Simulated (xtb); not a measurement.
**CH5AlClO− (SMILES C[O][AlH2-][Cl]) at GFN1-xTB**

Aim: the vertical singlet–triplet gap of CH5AlClO− at GFN1-xTB, from 2 runs. 

The results are computed with xtb 6.7.1.

2 further runs of the same task are left out: 2 set aside as unsound or not needed.

## Step 1: The system as given

CH5AlClO−: 9 atoms, total charge -1, spin state singlet. As SMILES, `C[O][AlH2-][Cl]`. The shape comes from GFN2-xTB, which is rough for such elements, and wasn't checked as a minimum. This is one conformer, not always the lowest.

Bond lengths: C1–O2 1.370 Å, O2–Al3 1.691 Å, Al3–Cl4 2.115 Å, C1–H5 1.099 Å, C1–H6 1.100 Å, C1–H7 1.100 Å, Al3–H8 1.590 Å, Al3–H9 1.588 Å. Some angles: C1–O2–Al3 177.7°, O2–Al3–Cl4 110.8°, O2–C1–H5 111.0°, O2–C1–H6 111.1°, O2–C1–H7 111.2°, O2–Al3–H8 108.8°, O2–Al3–H9 109.2°, Cl4–Al3–H8 107.1°, Cl4–Al3–H9 106.9°, H5–C1–H6 107.7°.

## Step 2: Energy and gradient at GFN1-xTB

Contents of coord:

```
$coord
     -0.907219717910      2.838217461098     -0.227163977441  c
     -0.086077024977      0.392817369526     -0.006236096211  o
      1.033717984693     -2.582121776689      0.318135393081  al
     -1.487327843648     -5.233502015845     -1.290134922543  cl
      0.212329627363      3.873485021213     -1.638090193871  h
     -0.736275092677      3.849882341916      1.581379512871  h
     -2.901277621877      2.910764047022     -0.811202733518  h
      1.244819290075     -3.223551515170      3.245377851910  h
      3.627310398958     -2.825990933072     -1.172083731538  h
$end
```

Launch:

```sh
$ xtb coord --grad --gfn 1 --chrg -1 --parallel 1 | tee coord.out
```

What it wrote (excerpt; [...] marks lines left out):

```text
* xtb version 6.7.1
[...]
          :  # basis functions                  38          :
[...]
          :  # electrons                        26          :
[...]
          :  Hamiltonian                  GFN1-xTB          :
[...]
          :  net charge                         -1          :
          :  unpaired electrons                  0          :
[...]
   *** convergence criteria satisfied after 10 iterations ***
[...]
         ::                     SUMMARY                     ::
         :::::::::::::::::::::::::::::::::::::::::::::::::::::
         :: total energy             -15.431331012500 Eh    ::
         :: gradient norm              0.049803451838 Eh/a0 ::
         :: HOMO-LUMO gap              6.343142578405 eV    ::
         ::.................................................::
         :: SCC energy               -15.511438505413 Eh    ::
         :: -> electrostatic           0.150386250444 Eh    ::
         :: repulsion energy           0.082546635095 Eh    ::
         :: dispersion energy         -0.002439142181 Eh    ::
         :: halogen bond corr.         0.000000000000 Eh    ::
         :: add. restraining           0.000000000000 Eh    ::
         :: total charge              -1.000000000000 e     ::
         :::::::::::::::::::::::::::::::::::::::::::::::::::::
[...]
        13        2.0000           -0.2185277              -5.9464 (HOMO)
        14                          0.0145785               0.3967 (LUMO)
[...]
     #   Z sym  total        # sym  WBO       # sym  WBO       # sym  WBO
 ---------------------------------------------------------------------------
     1   6 c    3.964 --     2 o    0.998     5 h    0.981     6 h    0.980
                             7 h    0.980
     2   8 o    2.078 --     1 c    0.998     3 al   0.969
     3  13 al   3.684 --     2 o    0.969     4 cl   0.951     8 h    0.876
                             9 h    0.876
     4  17 cl   1.009 --     3 al   0.951
     5   1 h    1.018 --     1 c    0.981
     6   1 h    1.018 --     1 c    0.980
     7   1 h    1.018 --     1 c    0.980
     8   1 h    0.963 --     3 al   0.876
     9   1 h    0.964 --     3 al   0.876
 ---------------------------------------------------------------------------
[...]
          | TOTAL ENERGY              -15.431331012500 Eh   |
          | GRADIENT NORM               0.049803451838 Eh/α |
          | HOMO-LUMO GAP               6.343142578405 eV   |
           -------------------------------------------------
[...]
```

Standard error:

```text
normal termination of xtb
```

Wall time 0.038 s (1 thread of Intel Xeon Platinum 8375C at 2.90GHz (Ice Lake), shared host).

## Step 3: The triplet, same level

Contents of struc.tmol:

```
$coord
     -0.907219717910      2.838217461098     -0.227163977441  c
     -0.086077024977      0.392817369526     -0.006236096211  o
      1.033717984693     -2.582121776689      0.318135393081  al
     -1.487327843648     -5.233502015845     -1.290134922543  cl
      0.212329627363      3.873485021213     -1.638090193871  h
     -0.736275092677      3.849882341916      1.581379512871  h
     -2.901277621877      2.910764047022     -0.811202733518  h
      1.244819290075     -3.223551515170      3.245377851910  h
      3.627310398958     -2.825990933072     -1.172083731538  h
$end
```

Launch:

```sh
$ xtb struc.tmol --gfn 1 --grad -c -1 -u 2 -P 1 > out.txt
```

What it wrote (excerpt; [...] marks lines left out):

```text
* xtb version 6.7.1
[...]
          :  # basis functions                  38          :
[...]
          :  # electrons                        26          :
[...]
          :  Hamiltonian                  GFN1-xTB          :
[...]
          :  net charge                         -1          :
          :  unpaired electrons                  2          :
[...]
   *** convergence criteria satisfied after 14 iterations ***
[...]
         ::                     SUMMARY                     ::
         :::::::::::::::::::::::::::::::::::::::::::::::::::::
         :: total energy             -15.155064081622 Eh    ::
         :: gradient norm              0.078579088288 Eh/a0 ::
         :: HOMO-LUMO gap              0.671838598882 eV    ::
         ::.................................................::
         :: SCC energy               -15.235171574535 Eh    ::
         :: -> electrostatic           0.123752189089 Eh    ::
         :: repulsion energy           0.082546635095 Eh    ::
         :: dispersion energy         -0.002439142181 Eh    ::
         :: halogen bond corr.         0.000000000000 Eh    ::
         :: add. restraining           0.000000000000 Eh    ::
         :: total charge              -0.999999999998 e     ::
         :::::::::::::::::::::::::::::::::::::::::::::::::::::
[...]
        14        1.0000            0.0447708               1.2183 (HOMO)
        15        0.0000            0.0694604               1.8901 (LUMO)
[...]
          | TOTAL ENERGY              -15.155064081622 Eh   |
          | GRADIENT NORM               0.078579088288 Eh/α |
          | HOMO-LUMO GAP               0.671838598882 eV   |
           -------------------------------------------------
[...]
```

Standard error:

```text
normal termination of xtb
```

Wall time 0.042 s (1 thread of Intel Xeon Platinum 8375C at 2.90GHz (Ice Lake), shared host).

## Step 4: Outcome

At GFN1-xTB:

| quantity | value |
| --- | --- |
| singlet: total energy | -15.43133 Eh |
| singlet: HOMO energy | -5.95 eV |
| singlet: LUMO energy | 0.40 eV |
| singlet: HOMO–LUMO gap | 6.34 eV |
| singlet: dispersion energy | -6.40 kJ/mol |
| singlet: largest force on an atom | 2.036 eV/Å |
| triplet: total energy | -15.15506 Eh |
| triplet: HOMO energy (partly filled) | 1.22 eV |
| triplet: LUMO energy | 1.89 eV |
| triplet: dispersion energy | -6.40 kJ/mol |
| triplet: largest force on an atom | 2.516 eV/Å |
| vertical energy of the triplet above the singlet | 7.518 eV |

In words: The method runs without spin polarisation, so open shells lack the exchange term that lowers high spin: such gaps come out too high and can have the wrong sign. The largest force (singlet) is 2.04 eV/Å: the shape isn't a stationary point for this species at this level. At this shape the triplet lies 7.52 eV (725 kJ/mol) above the singlet. For an anion a state so high probably lies above electron detachment. Mulliken charges (triplet) run from -0.43 on Cl4 to +0.24 on Al3. The HOMO (triplet) lies at positive energy, 1.22 eV: the electron is unbound at this level or held by a compact basis; values depend on the basis.
